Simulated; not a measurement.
# C3H5BO: the cost of one run

All numbers are computed with an electronic-structure code, driven from Python. Level of theory: B3LYP/def2-SVPD.

## 1. The system

Bond lengths: B1–C2 1.489 Å, C2–C3 1.333 Å, C3–C4 1.490 Å, C2–O5 1.385 Å, C3–O5 1.389 Å, B1–H6 1.215 Å, B1–H7 1.216 Å, C4–H8 1.124 Å, C4–H9 1.179 Å, C4–H10 1.053 Å. Angles (14 of 16 angles, heavy atoms first): B1–C2–C3 149.1°, B1–C2–O5 149.4°, C3–C2–O5 61.4°, C2–C3–C4 153.3°, C2–C3–O5 61.1°, C4–C3–O5 145.3°, C2–O5–C3 57.4°, C2–B1–H6 123.4°, C2–B1–H7 121.7°, C3–C4–H8 106.1°, C3–C4–H9 108.5°, C3–C4–H10 116.3°, H6–B1–H7 114.9°, H8–C4–H9 106.0°.

The script holds or builds the structure itself.

## 2. The script

ip_c3h5bo.py

```python
'''Removing and adding an electron on C3H5BO at fixed geometry.'''

import dft as az


def total_energy(molecule, charge=0, unpaired=0):
    calc = (
        molecule.calculation()
        .basis(gaussian='def2-SVPD')
        .functional('b3lyp')
        .accuracy('high')
    )
    if charge:
        calc = calc.charge(charge)
    if unpaired:
        calc = calc.spin('collinear', total=unpaired)
    return calc.run(threads=1).report['free_energy_ev']

geometry_ang = [
    ('B', [-1.0254, 1.6082, -0.9845]),
    ('C', [0.0407, 0.5842, -0.8098]),
    ('C', [0.5578, -0.4199, -0.1013]),
    ('C', [0.6236, -1.3138, 1.0884]),
    ('O', [1.1929, -0.0291, -1.2736]),
    ('H', [-1.9361, 1.7666, -0.1963]),
    ('H', [-1.033, 2.3658, -1.9355]),
    ('H', [-0.0049, -2.2118, 0.8377]),
    ('H', [0.0829, -0.7796, 1.9891]),
    ('H', [1.5846, -1.6217, 1.3887]),
]
mol = az.Crystal.molecule()
for symbol, xyz in geometry_ang:
    mol = mol.atom(symbol, xyz)

# total-energy differences at one geometry
parent = total_energy(mol, 0, 0)
cation = total_energy(mol, 1, 1)
print(f'E(N)   = {parent:.5f} eV')
print(f'E(N-1) = {cation:.5f} eV  (1 unpaired)')
print(f'vertical ionisation energy {cation - parent:.3f} eV')
anion = total_energy(mol, -1, 1)
print(f'E(N+1) = {anion:.5f} eV  (1 unpaired)')
print(f'vertical electron affinity {parent - anion:.3f} eV' + ('' if anion < parent else ' (unbound in this basis)'))
print(f'fundamental gap IP - EA = {cation + anion - 2 * parent:.3f} eV')
```

## 3. Launch

Started as:

```console
> python ip_c3h5bo.py
```

Q: Estimate wall time and peak memory on 1 thread of Arm Neoverse V1, shared host.

About 74 s, with a peak of 0.8 GiB.
